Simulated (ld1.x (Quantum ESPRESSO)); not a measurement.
# A TM potential for Bi, from input to tests, part 2 of 2

Do these settings give a usable potential? It is generated, then checked for transferability, scattering, ghosts and hardness.

ld1.x (Quantum ESPRESSO) 7.5; PBE, scalar-relativistic. Step numbers count through all parts.

**3. Transferability test**

Contents of Bi.test.in:

```
 &input
   title='Bi', zed=83., rel=1, dft='PBE', iswitch=2,
   config='[Xe] 4f14 5d10 6s2 6p3'
 /
 &test
   file_pseudo='Bi.UPF', nconf=8,
   configts(1)='5d10 6s2 6p3',
   configts(2)='5d10 6s2 6p2',
   configts(3)='5d10 6s2 6p1',
   configts(4)='5d10 6s2 6p0',
   configts(5)='5d10 6s2 6p3.3',
   configts(6)='5d10 6s2 6p2.5',
   configts(7)='5d9 6s2 6p4',
   configts(8)='5d10 6s1 6p4'
 /
```

Launch:

```sh
$ ld1.x < Bi.test.in > Bi.test.out
```

Bi.test.out, the pseudopotential blocks:

```text
     ---------------------- Testing the pseudopotential ----------------------

     Bi
     scalar relativistic calculation

     atomic number is 83.00   valence charge is 15.00
     dft =PBE   lsd =0 sic =0 latt =0  beta=0.20 tr2=1.0E-14
     mesh =1283 r(mesh) = 100.09897 xmin = -7.00 dx = 0.01250

     n l     nl             e AE (Ry)        e PS (Ry)    De AE-PS (Ry)
     3 2     5D   1(10.00)       -1.99050       -1.99053        0.00002
     1 0     6S   1( 2.00)       -1.06401       -1.06402        0.00001
     2 1     6P   1( 3.00)       -0.33594       -0.33594        0.00000

     eps = 1.7E-15  iter =  6

     Etot =  -43061.551493 Ry,  -21530.775746 Ha, -585882.255013 eV
     Etotps =  -151.847777 Ry,     -75.923888 Ha,   -2065.994254 eV

     Ekin =      79.556794 Ry,      39.778397 Ha,    1082.425326 eV
     Encl =    -338.656070 Ry,    -169.328035 Ha,   -4607.650569 eV
     Ehrt =     122.772129 Ry,      61.386065 Ha,    1670.399915 eV
     Ecxc =     -29.663274 Ry,     -14.831637 Ha,    -403.589408 eV
     (Ecc =      -9.188013 Ry,      -4.594007 Ha,    -125.009287 eV)
     Epseu=      14.142645 Ry,       7.071322 Ha,     192.420483 eV

     ---------------------- End of pseudopotential test ----------------------

     ---------------------- Testing the pseudopotential ----------------------

     Bi
     scalar relativistic calculation

     atomic number is 83.00   valence charge is 15.00
     dft =PBE   lsd =0 sic =0 latt =0  beta=0.20 tr2=1.0E-14
     mesh =1283 r(mesh) = 100.09897 xmin = -7.00 dx = 0.01250

     n l     nl             e AE (Ry)        e PS (Ry)    De AE-PS (Ry)
     3 2     5D   1(10.00)       -2.58649       -2.58288       -0.00361
     1 0     6S   1( 2.00)       -1.62502       -1.62449       -0.00053
     2 1     6P   1( 2.00)       -0.84073       -0.84064       -0.00010

     eps = 9.0E-15  iter = 20

     Etot =  -43060.969920 Ry,  -21530.484960 Ha, -585874.342311 eV
     Etotps =  -151.265989 Ry,     -75.632995 Ha,   -2058.078632 eV
     dEtot_ae =       0.581573 Ry
     dEtot_ps =       0.581787 Ry,   Delta E=      -0.000215 Ry

     Ekin =      79.394243 Ry,      39.697122 Ha,    1080.213712 eV
     Encl =    -329.830869 Ry,    -164.915435 Ha,   -4487.577586 eV
     Ehrt =     114.330731 Ry,      57.165365 Ha,    1555.548836 eV
     Ecxc =     -29.227847 Ry,     -14.613923 Ha,    -397.665116 eV
     (Ecc =      -9.188013 Ry,      -4.594007 Ha,    -125.009287 eV)
     Epseu=      14.067752 Ry,       7.033876 Ha,     191.401522 eV

     ---------------------- End of pseudopotential test ----------------------

     ---------------------- Testing the pseudopotential ----------------------

     Bi
     scalar relativistic calculation

     atomic number is 83.00   valence charge is 15.00
     dft =PBE   lsd =0 sic =0 latt =0  beta=0.20 tr2=1.0E-14
     mesh =1283 r(mesh) = 100.09897 xmin = -7.00 dx = 0.01250

     n l     nl             e AE (Ry)        e PS (Ry)    De AE-PS (Ry)
     3 2     5D   1(10.00)       -3.27313       -3.26410       -0.00903  !
     1 0     6S   1( 2.00)       -2.25679       -2.25589       -0.00090
     2 1     6P   1( 1.00)       -1.41074       -1.41094        0.00019

     eps = 2.3E-15  iter =  9

     Etot =  -43059.849300 Ry,  -21529.924650 Ha, -585859.095501 eV
     Etotps =  -150.144842 Ry,     -75.072421 Ha,   -2042.824648 eV
     dEtot_ae =       1.702193 Ry
     dEtot_ps =       1.702935 Ry,   Delta E=      -0.000742 Ry

     Ekin =      79.174708 Ry,      39.587354 Ha,    1077.226781 eV
     Encl =    -319.698461 Ry,    -159.849230 Ha,   -4349.719149 eV
     Ehrt =     105.241283 Ry,      52.620641 Ha,    1431.880595 eV
     Ecxc =     -28.727538 Ry,     -14.363769 Ha,    -390.858071 eV
     (Ecc =      -9.188013 Ry,      -4.594007 Ha,    -125.009287 eV)
     Epseu=      13.865166 Ry,       6.932583 Ha,     188.645196 eV

     ---------------------- End of pseudopotential test ----------------------

     ---------------------- Testing the pseudopotential ----------------------

     Bi
     scalar relativistic calculation

     atomic number is 83.00   valence charge is 15.00
     dft =PBE   lsd =0 sic =0 latt =0  beta=0.20 tr2=1.0E-14
     mesh =1283 r(mesh) = 100.09897 xmin = -7.00 dx = 0.01250

     n l     nl             e AE (Ry)        e PS (Ry)    De AE-PS (Ry)
     3 2     5D   1(10.00)       -4.02884       -4.01346       -0.01538  !
     1 0     6S   1( 2.00)       -2.93979       -2.93938       -0.00041
     2 1     6P   1( 0.00)       -2.02934       -2.03093        0.00159

     eps = 5.0E-16  iter =  7

     Etot =  -43058.133641 Ry,  -21529.066820 Ha, -585835.752762 eV
     Etotps =  -148.427585 Ry,     -74.213793 Ha,   -2019.460176 eV
     dEtot_ae =       3.417852 Ry
     dEtot_ps =       3.420192 Ry,   Delta E=      -0.002339 Ry

     Ekin =      78.917189 Ry,      39.458595 Ha,    1073.723057 eV
     Encl =    -308.557129 Ry,    -154.278564 Ha,   -4198.133608 eV
     Ehrt =      95.902643 Ry,      47.951321 Ha,    1304.821925 eV
     Ecxc =     -28.190534 Ry,     -14.095267 Ha,    -383.551761 eV
     (Ecc =      -9.188013 Ry,      -4.594007 Ha,    -125.009287 eV)
     Epseu=      13.500246 Ry,       6.750123 Ha,     183.680211 eV

     ---------------------- End of pseudopotential test ----------------------

     ---------------------- Testing the pseudopotential ----------------------

     Bi
     scalar relativistic calculation

     atomic number is 83.00   valence charge is 15.00
     dft =PBE   lsd =0 sic =0 latt =0  beta=0.20 tr2=1.0E-14
     mesh =1283 r(mesh) = 100.09897 xmin = -7.00 dx = 0.01250

     n l     nl             e AE (Ry)        e PS (Ry)    De AE-PS (Ry)
     3 2     5D   1(10.00)       -1.83530       -1.83598        0.00068
     1 0     6S   1( 2.00)       -0.91510       -0.91523        0.00013
     2 1     6P   1( 3.30)       -0.20185       -0.20188        0.00003

     eps = 1.8E-15  iter =  6

     Etot =  -43061.631878 Ry,  -21530.815939 Ha, -585883.348711 eV
     Etotps =  -151.928207 Ry,     -75.964103 Ha,   -2067.088558 eV
     dEtot_ae =      -0.080385 Ry
     dEtot_ps =      -0.080430 Ry,   Delta E=       0.000045 Ry

     Ekin =      79.589687 Ry,      39.794844 Ha,    1082.872859 eV
     Encl =    -340.962757 Ry,    -170.481379 Ha,   -4639.034639 eV
     Ehrt =     125.072880 Ry,      62.536440 Ha,    1701.703218 eV
     Ecxc =     -29.774255 Ry,     -14.887127 Ha,    -405.099371 eV
     (Ecc =      -9.188013 Ry,      -4.594007 Ha,    -125.009287 eV)
     Epseu=      14.146238 Ry,       7.073119 Ha,     192.469375 eV

     ---------------------- End of pseudopotential test ----------------------

     ---------------------- Testing the pseudopotential ----------------------

     Bi
     scalar relativistic calculation

     atomic number is 83.00   valence charge is 15.00
     dft =PBE   lsd =0 sic =0 latt =0  beta=0.20 tr2=1.0E-14
     mesh =1283 r(mesh) = 100.09897 xmin = -7.00 dx = 0.01250

     n l     nl             e AE (Ry)        e PS (Ry)    De AE-PS (Ry)
     3 2     5D   1(10.00)       -2.27515       -2.27362       -0.00153
     1 0     6S   1( 2.00)       -1.33379       -1.33354       -0.00025
     2 1     6P   1( 2.50)       -0.57861       -0.57855       -0.00006

     eps = 3.7E-15  iter =  7

     Etot =  -43061.323869 Ry,  -21530.661935 Ha, -585879.158035 eV
     Etotps =  -151.620056 Ry,     -75.810028 Ha,   -2062.895956 eV
     dEtot_ae =       0.227624 Ry
     dEtot_ps =       0.227721 Ry,   Delta E=      -0.000097 Ry

     Ekin =      79.484406 Ry,      39.742203 Ha,    1081.440430 eV
     Encl =    -334.435856 Ry,    -167.217928 Ha,   -4550.231627 eV
     Ehrt =     118.668753 Ry,      59.334377 Ha,    1614.570638 eV
     Ecxc =     -29.456151 Ry,     -14.728075 Ha,    -400.771347 eV
     (Ecc =      -9.188013 Ry,      -4.594007 Ha,    -125.009287 eV)
     Epseu=      14.118792 Ry,       7.059396 Ha,     192.095949 eV

     ---------------------- End of pseudopotential test ----------------------

     ---------------------- Testing the pseudopotential ----------------------

     Bi
     scalar relativistic calculation

     atomic number is 83.00   valence charge is 15.00
     dft =PBE   lsd =0 sic =0 latt =0  beta=0.20 tr2=1.0E-14
     mesh =1283 r(mesh) = 100.09897 xmin = -7.00 dx = 0.01250

     n l     nl             e AE (Ry)        e PS (Ry)    De AE-PS (Ry)
     3 2     5D   1( 9.00)       -2.31446       -2.33548        0.02102  !
     1 0     6S   1( 2.00)       -1.20696       -1.20660       -0.00036
     2 1     6P   1( 4.00)       -0.40992       -0.40707       -0.00285

     eps = 2.2E-15  iter = 12

     Etot =  -43059.772286 Ry,  -21529.886143 Ha, -585858.047668 eV
     Etotps =  -150.056504 Ry,     -75.028252 Ha,   -2041.622747 eV
     dEtot_ae =       1.779207 Ry
     dEtot_ps =       1.791273 Ry,   Delta E=      -0.012066 Ry

     Ekin =      75.579617 Ry,      37.789809 Ha,    1028.313076 eV
     Encl =    -330.500520 Ry,    -165.250260 Ha,   -4496.688647 eV
     Ehrt =     118.882004 Ry,      59.441002 Ha,    1617.472067 eV
     Ecxc =     -28.992707 Ry,     -14.496353 Ha,    -394.465871 eV
     (Ecc =      -9.188013 Ry,      -4.594007 Ha,    -125.009287 eV)
     Epseu=      14.975101 Ry,       7.487551 Ha,     203.746629 eV

     ---------------------- End of pseudopotential test ----------------------

     ---------------------- Testing the pseudopotential ----------------------

     Bi
     scalar relativistic calculation

     atomic number is 83.00   valence charge is 15.00
     dft =PBE   lsd =0 sic =0 latt =0  beta=0.20 tr2=1.0E-14
     mesh =1283 r(mesh) = 100.09897 xmin = -7.00 dx = 0.01250

     n l     nl             e AE (Ry)        e PS (Ry)    De AE-PS (Ry)
     3 2     5D   1(10.00)       -2.10951       -2.11096        0.00145
     1 0     6S   1( 1.00)       -1.13925       -1.13956        0.00031
     2 1     6P   1( 4.00)       -0.38533       -0.38499       -0.00034

     eps = 9.6E-15  iter = 13

     Etot =  -43060.810449 Ry,  -21530.405225 Ha, -585872.172598 eV
     Etotps =  -151.106261 Ry,     -75.553131 Ha,   -2055.905421 eV
     dEtot_ae =       0.741044 Ry
     dEtot_ps =       0.741516 Ry,   Delta E=      -0.000472 Ry

     Ekin =      80.218610 Ry,      40.109305 Ha,    1091.429791 eV
     Encl =    -336.767981 Ry,    -168.383990 Ha,   -4581.961799 eV
     Ehrt =     121.235422 Ry,      60.617711 Ha,    1649.491950 eV
     Ecxc =     -29.497294 Ry,     -14.748647 Ha,    -401.331134 eV
     (Ecc =      -9.188013 Ry,      -4.594007 Ha,    -125.009287 eV)
     Epseu=      13.704981 Ry,       6.852491 Ha,     186.465771 eV

     ---------------------- End of pseudopotential test ----------------------
```

Excitation and ionisation energies from 5d10 6s2 6p3, with the error of the potential.

| valence configuration | charge | ΔE all-electron (eV) | error AE − PS (meV) |
| --- | --- | --- | --- |
| 5d10 6s2 6p2 | +1 | 7.913 | -2.9 |
| 5d10 6s2 6p1 | +2 | 23.160 | -10 |
| 5d10 6s2 6p0 | +3 | 46.502 | -32 |
| 5d10 6s2 6p3.3 | -0.3 | -1.094 | +0.6 |
| 5d10 6s2 6p2.5 | +0.5 | 3.097 | -1.3 |
| 5d9 6s2 6p4 | 0 | 24.207 | -164 |
| 5d10 6s1 6p4 | 0 | 10.082 | -6.4 |

**4. Logarithmic derivatives**

Taken from the files of the generation run. The phase is arctan(r·u′/u) with u = r·R, unwrapped, with energies in Ry. A pole is an energy at which the radial function vanishes at the test radius. The pseudo phase is shifted by a multiple of π to meet the all-electron one at the reference energy. Levels narrower than the energy grid can be missing from the poles. The last column is the largest difference on the grid between −1 and +1 Ry.

| channel | radius (bohr) | reference (Ry) | poles AE | poles PS | window around the reference with phases within 0.05 rad (Ry) | largest difference near zero (rad) |
| --- | --- | --- | --- | --- | --- | --- |
| s | 2.59 | -1.06 | 0.15 | 0.11, 3.93 | below 1.6 | 0.016 |
| p | 2.59 | -0.34 | 1.95 | 1.80 | below 3.0 | 0.008 |
| d | 2.59 | -1.99 | -1.87, 4.82 | -1.87, 4.75 | the whole range | 0.005 |

Phases (rad) along the scan:

```tsv
E (Ry)	s AE	s PS	p AE	p PS
-4.00	1.324	1.323	1.350	1.349
-3.52	1.293	1.292	1.331	1.329
-3.04	1.247	1.245	1.304	1.302
-2.56	1.168	1.165	1.268	1.266
-2.08	0.998	0.994	1.215	1.212
-1.60	0.434	0.428	1.126	1.123
-1.12	-0.885	-0.886	0.948	0.945
-0.64	-1.356	-1.357	0.479	0.477
-0.16	-1.513	-1.517	-0.563	-0.564
0.32	-1.595	-1.604	-1.160	-1.165
0.80	-1.653	-1.669	-1.377	-1.385
1.28	-1.703	-1.735	-1.484	-1.495
1.76	-1.755	-1.827	-1.550	-1.566
2.24	-1.819	-2.030	-1.599	-1.622
2.72	-1.910	-3.151	-1.640	-1.676
3.20	-2.070	-4.425	-1.679	-1.741
3.68	-2.425	-4.652	-1.722	-1.841
4.16	-3.260	-4.758	-1.775	-2.063
4.64	-4.011	-4.843	-1.850	-2.945
```

**5. Cutoff and ghost test in a Bessel basis**

This step uses the generator's waves and projectors in a separate script. Basis: spherical Bessel functions vanishing at 20 bohr, q² up to the cutoff; potential fixed at the reference.

All-electron valence levels (Ry): 6s -1.0640, 6p -0.3359, 5d -1.9905. The lowest levels of each channel (Ry) by cutoff; the last column sums, over occupied levels, occupation times the distance from the level at 400 Ry. A positive value at high cutoff is not a bound level.

```tsv
cutoff (Ry)	s #1	s #2	p #1	p #2	d #1	f #1	Σ f·Δε (mRy)
8	-3.4650	-1.0206	-0.3317	0.0220	-0.2905	0.1073	17099.5
18	-12.9078	-1.0552	-1.6334	-0.3346	-1.3129	0.1073	6798.2
35	-17.8142	-1.0637	-6.5707	-0.3359	-1.9277	0.1073	629.1
55	-18.7675	-1.0639	-7.7564	-0.3359	-1.9888	0.1073	17.1
80	-18.8941	-1.0640	-8.0259	-0.3360	-1.9896	0.1073	9.4
90	-18.9056	-1.0640	-8.0419	-0.3360	-1.9902	0.1073	3.6
110	-18.9102	-1.0640	-8.0532	-0.3360	-1.9905	0.1073	0.4
140	-18.9110	-1.0640	-8.0548	-0.3360	-1.9905	0.1073	0.2
400	-18.9111	-1.0640	-8.0550	-0.3360	-1.9905	0.1073	0.0
```

The sum stays within 10 mRy from 80 Ry and within 1 mRy from 110 Ry. The sum leaves out empty levels, which can need more. Ghost test: ghost states, bound below the all-electron valence or empty levels of the same l: s at -257.3 eV, p at -109.6 eV.

**6. What came out**

This closing draws on all 2 parts.

| quantity | value |
| --- | --- |
| cutoffs for 10 and 1 mRy, occupied levels | 80 Ry and 110 Ry |
| bound ghosts | s at -257.30 eV, p at -109.59 eV |
| largest test error (AE − PS) | -164 meV, for 5d9 6s2 6p4 |
| largest phase difference near zero energy, channels read | 0.016 rad |

**Reading.** It has a bound ghost (s, p), a state that the atom doesn't have, and that rules the file out. By total energies transferability is poor: the largest error is 164 meV on 24.2 eV, for 5d9 6s2 6p4. It counts as hard, with 80 Ry needed at the looser tolerance. The slowest occupied level is 5d: taken alone it needs 80 Ry to come within 1 mRy, against 35 Ry for 6s. Near zero energy the phases of the channels with partial waves agree within 0.016 rad. All of this concerns the isolated atom, not yet a solid.

Cost: the calculation behind this took 1.7 s of wall time on one thread of Arm Neoverse V1. The machine was shared with other jobs, which can slow a run.
